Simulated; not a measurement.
**Mg4Zr3Si2 (element-swapped structure): how the settings move a single-point run**

Aim: see which settings change the result for Mg4Zr3Si2 (element-swapped structure), by how much, and at what cost.

Method: reference: DFT r2SCAN, plane waves, PAW, scalar-relativistic, no spin polarisation.

**1. The system as given**

Symmetry: P-62m, No. 189, hexagonal system. The conventional cell has a = 6.625 Å, b = 6.625 Å, c = 4.138 Å, α = 90.00°, β = 90.00°, γ = 120.00°. Mg (site symmetry -62m) is surrounded by 6 Mg at 2.65 Å and 3 Zr at 2.78 Å. Mg (site symmetry m2m) has 2 Si at 2.53 Å and 4 Mg at 2.65 to 2.86 Å as nearest neighbours. Si (site symmetry -6) is surrounded by 3 Mg at 2.53 Å and 6 Zr at 2.87 Å. Around Zr (site symmetry m2m) lie 7 Mg at 2.78 to 3.19 Å and 4 Si at 2.87 Å.

Coordinates:

```cif
data_structure
_symmetry_space_group_name_H-M 'P 1'
_symmetry_Int_Tables_number 1
_cell_length_a 6.6253
_cell_length_b 6.6253
_cell_length_c 4.1382
_cell_angle_alpha 90.000
_cell_angle_beta 90.000
_cell_angle_gamma 60.000
_cell_volume 157.31
loop_
_atom_site_label
_atom_site_type_symbol
_atom_site_fract_x
_atom_site_fract_y
_atom_site_fract_z
_atom_site_occupancy
Mg1 Mg 0.00000 0.00000 0.50000 1
Mg2 Mg 0.24900 0.75100 0.00000 1
Mg3 Mg 0.75100 0.00000 0.00000 1
Mg4 Mg 0.00000 0.24900 0.00000 1
Si1 Si 0.33330 0.33340 0.00000 1
Si2 Si 0.66670 0.66660 0.00000 1
Zr1 Zr 0.58000 0.42000 0.50000 1
Zr2 Zr 0.42000 0.00000 0.50000 1
Zr3 Zr 0.00000 0.58000 0.50000 1
```

**2. The reference run**

input.yaml

```yaml
crystal:
  lattice:
    - [3.31266, 5.737692, 0.0]
    - [-3.31266, 5.737692, 0.0]
    - [0.0, 0.0, 4.138226]
  atoms:
    - { symbol: Mg, position: [0.0, 0.0, 0.5] }
    - { symbol: Mg, position: [0.249, 0.751, 0.0] }
    - { symbol: Mg, position: [0.751, 0.0, 0.0] }
    - { symbol: Mg, position: [0.0, 0.249, 0.0] }
    - { symbol: Si, position: [0.3333, 0.3334, 0.0] }
    - { symbol: Si, position: [0.6667, 0.6666, 0.0] }
    - { symbol: Zr, position: [0.58, 0.42, 0.5] }
    - { symbol: Zr, position: [0.42, 0.0, 0.5] }
    - { symbol: Zr, position: [0.0, 0.58, 0.5] }
  symmetry: { tolerance: 0.0003 }
kpoints:
  mp_grid: { grid: [3, 3, 4], shift: [0, 0, 0] }
magnetization:
  spin_polarized: false
scf:
  occupations: { method: cold, width: 0.0827 }
hamiltonian:
  pseudopotentials: { kind: paw }
  xc: r2scan
basis:
  ecutwfc: 500
output:
  forces: true
  stress: true
  eigenvalues: true
```

Started as:

```console
$ dft run input.yaml --threads 1 --pin off --max-ram 2560MiB --backend cpu --events-out ev --progress --plain --runs-dir out
```

The program printed (excerpt; [...] marks lines left out):

```text
Warning: the atoms were moved onto the symmetric positions of the space group found under crystal.symmetry.tolerance 3.0e-4 (fractional; no operation is sought that the atoms, as they stand in a round, miss by more than twice it, and no atom is moved by as much as it), and the run uses [...]
Warning: RAYON_NUM_THREADS=1 ignored (pool sized by the plan → 1); use --threads N
[...]
Pseudopotentials: kind: paw
Pseudopotential: Mg, paw, valence charge 10, recommended cutoff 500 eV (meta_gga), Mg.paw
Pseudopotential: Si, paw, valence charge 4, recommended cutoff 500 eV (meta_gga), Si.paw
Pseudopotential: Zr, paw, valence charge 12, recommended cutoff 500 eV (meta_gga), Zr.paw
Functional definition: r2SCAN
[...]
Crystal: 9 atoms, lattice volume = 157.311 Å³
Basis set: ecut = 500 eV, 3987 PW (Γ), exchange–correlation on 200×200×128 points (64 copies of the dense FFT grid, shifted against one another)
Bands: 51, of which v1, the nominal top of the filled ones, is band 42 counted from 1 (41 counted from 0)
Symmetry: 12 space group operations
Space group: P-62m (ITA 189), of the structure as read, at distance tolerance 1.6e-3 Å
k-points: 9 of 36 (time reversal used)
[...]
SCF iter   1: F=—  HF=-21569.874086 eV  |F-HF|=—  |Δ(HF+E_count)|=         —  Δρ=8.92e-3  dr2=1.35e-1  dr2_τ=3.56e-2  ethr=1.77e-3  ⟨swp⟩=7.0  Hψ=1686  notcnv=0
[...]
SCF iter   7: F=-21569.985914 eV  HF=-21569.985914 eV  |F-HF|=2.23e-9  |Δ(HF+E_count)|=   3.20e-7  S|Δr|=    0.00e0  Δρ=5.19e-6  dr2=4.81e-8  dr2_τ=1.68e-9  ethr=1.19e-10  ⟨swp⟩=9.7  Hψ=2101  notcnv=0
[...]
SCF converged after 7 iterations
Stability not checked: this state was not tested for a lower state beside it, because cold or Methfessel-Paxton smearing, or corrected tetrahedra, fill the levels in a way that the test cannot read (fill_not_monotonic; see scf.lower_state_search)
Free energy (F): -21569.985914 eV
[...]
E sigma→0 (E₀):  -21569.982484 eV
Entropy (-TS):   -0.010290 eV (-1.143 meV/atom)
Fermi energy:    11.732854 eV
[...]
--- Forces (eV/Å), atoms counted from 1 ---
  atom   1  Mg     0.00000000     0.00000000    -0.00000000
  atom   2  Mg     0.46158184     0.00000000    -0.00000000
  atom   3  Mg    -0.23079092    -0.39974160    -0.00000000
  atom   4  Mg    -0.23079092     0.39974160     0.00000000
  atom   5  Si    -0.00000000     0.00000000     0.00000000
  atom   6  Si    -0.00000000    -0.00000000     0.00000000
  atom   7  Zr    -0.99347951    -0.00000000     0.00000000
  atom   8  Zr     0.49673976     0.86037850     0.00000000
[...]
--- Stress (GPa, compression-positive) ---
       14.658948       0.000000      -0.000000
        0.000000      14.658948       0.000000
       -0.000000       0.000000       4.148922
  P = ⅓ Tr σ = 11.1556 GPa (111.556 kbar)
--- Band table (eV; the first three rows and the last of 9) ---
[...]
```

Wall time 7.5 s (1 thread of Intel Xeon 6975P-C (Granite Rapids), shared host); peak memory 0.83 GiB.

**3. Variant: accuracy low**

input.yaml, as its differences from that of step 2:

```diff
@@ -31 +31,2 @@
   eigenvalues: true
+accuracy: low
```

Started as:

```console
$ dft run input.yaml --threads 1 --pin off --max-ram 2560MiB --backend cpu --events-out ev --progress --plain --runs-dir out
```

The program printed (excerpt; [...] marks lines left out):

```text
Warning: the atoms were moved onto the symmetric positions of the space group found under crystal.symmetry.tolerance 3.0e-4 (fractional; no operation is sought that the atoms, as they stand in a round, miss by more than twice it, and no atom is moved by as much as it), and the run uses [...]
settings of this run that can trade accuracy for cost: accuracy: low. Do not mix this run's numbers with those of runs without the same settings; the input reference describes each key
Warning: RAYON_NUM_THREADS=1 ignored (pool sized by the plan → 1); use --threads N
[...]
[... 5 set-up lines as earlier in the session ...]
[...]
Crystal: 9 atoms, lattice volume = 157.311 Å³
[...]
Free energy (F): -21569.985684 eV
[...]
E sigma→0 (E₀):  -21569.982254 eV
Entropy (-TS):   -0.010290 eV (-1.143 meV/atom)
Fermi energy:    11.732853 eV
[...]
--- Forces (eV/Å), atoms counted from 1 ---
  atom   1  Mg     0.00000000     0.00000000    -0.00000000
  atom   2  Mg     0.46161358     0.00000000    -0.00000000
  atom   3  Mg    -0.23080679    -0.39976909    -0.00000000
  atom   4  Mg    -0.23080679     0.39976909     0.00000000
  atom   5  Si    -0.00000000    -0.00000000     0.00000000
  atom   6  Si    -0.00000000     0.00000000     0.00000000
  atom   7  Zr    -0.99347640     0.00000000     0.00000000
  atom   8  Zr     0.49673820     0.86037580     0.00000000
[...]
--- Stress (GPa, compression-positive) ---
       14.658909       0.000000      -0.000000
        0.000000      14.658909       0.000000
       -0.000000       0.000000       4.148985
  P = ⅓ Tr σ = 11.1556 GPa (111.556 kbar)
--- Band table (eV; the first three rows and the last of 9) ---
[...]
settings of this run that can trade accuracy for cost: accuracy: low. Do not mix this run's numbers with those of runs without the same settings; the input reference describes each key
```

It took 6.6 s on 1 thread of Intel Xeon 6975P-C (Granite Rapids), shared host; peak memory 0.65 GiB.

Changing the accuracy level leaves the energy as it was (0.0 meV/atom).

**4. A run with other settings**

input.yaml, as its differences from that of step 2:

```diff
@@ -31 +31,2 @@
   eigenvalues: true
+total_charge: 1
```

Started as:

```console
$ dft run input.yaml --threads 1 --pin off --max-ram 2560MiB --backend cpu --events-out ev --progress --plain --runs-dir out
```

The program printed (excerpt; [...] marks lines left out):

```text
Warning: the atoms were moved onto the symmetric positions of the space group found under crystal.symmetry.tolerance 3.0e-4 (fractional; no operation is sought that the atoms, as they stand in a round, miss by more than twice it, and no atom is moved by as much as it), and the run uses [...]
Warning: RAYON_NUM_THREADS=1 ignored (pool sized by the plan → 1); use --threads N
[...]
[... 5 set-up lines as earlier in the session ...]
[...]
Crystal: 9 atoms, lattice volume = 157.311 Å³
Basis set: ecut = 500 eV, 3987 PW (Γ), exchange–correlation on 200×200×128 points (64 copies of the dense FFT grid, shifted against one another)
Bands: 51, of which v1, the nominal top of the filled ones, is band 42 counted from 1 (41 counted from 0)
[... 1 set-up line as earlier in the session ...]
[...]
SCF converged after 7 iterations
Stability not checked: this state was not tested for a lower state beside it, because cold or Methfessel-Paxton smearing, or corrected tetrahedra, fill the levels in a way that the test cannot read (fill_not_monotonic; see scf.lower_state_search)
Free energy (F): -21581.623588 eV
[...]
E sigma→0 (E₀):  -21581.624119 eV
Entropy (-TS):   0.001593 eV (0.177 meV/atom)
Fermi energy:    11.538638 eV
[...]
--- Forces (eV/Å), atoms counted from 1 ---
  atom   1  Mg    -0.00000000    -0.00000000     0.00000000
  atom   2  Mg     0.47501509     0.00000000    -0.00000000
  atom   3  Mg    -0.23750755    -0.41137514    -0.00000000
  atom   4  Mg    -0.23750755     0.41137514     0.00000000
  atom   5  Si    -0.00000000     0.00000000     0.00000000
  atom   6  Si    -0.00000000    -0.00000000     0.00000000
  atom   7  Zr    -1.18208363    -0.00000000     0.00000000
  atom   8  Zr     0.59104182     1.02371446     0.00000000
[...]
--- Stress (GPa, compression-positive) ---
       19.724673      -0.000000      -0.000000
        0.000000      19.724673       0.000000
       -0.000000       0.000000      11.992217
  P = ⅓ Tr σ = 17.1472 GPa (171.472 kbar)
--- Band table (eV; the first three rows and the last of 9) ---
[...]
```

It took 7.3 s on 1 thread of Intel Xeon 6975P-C (Granite Rapids), shared host; peak memory 0.83 GiB.

**5. A look at that input**

This run ends as converged, with warnings (structure snapped to symmetry). Its log warns: «the atoms were moved onto the symmetric positions of the space group found under crystal.symmetry.tolerance 3.0e-4 (fractional; no operation is sought that the atoms ...»

Look at the input: total_charge is 1. The typed charge changes the electron count, so this is no longer the system that was meant.

To undo it: delete total_charge (the default then holds).

After a change of charge the difference of the totals has no physical meaning; the pressure goes from 11.2 to 17.1 GPa and the largest force goes from 0.99 to 1.18 eV/Å. A charged periodic cell is neutralised by a uniform background, so its energy and pressure also depend on the cell's size.

(Continued in part 2 of 2.)
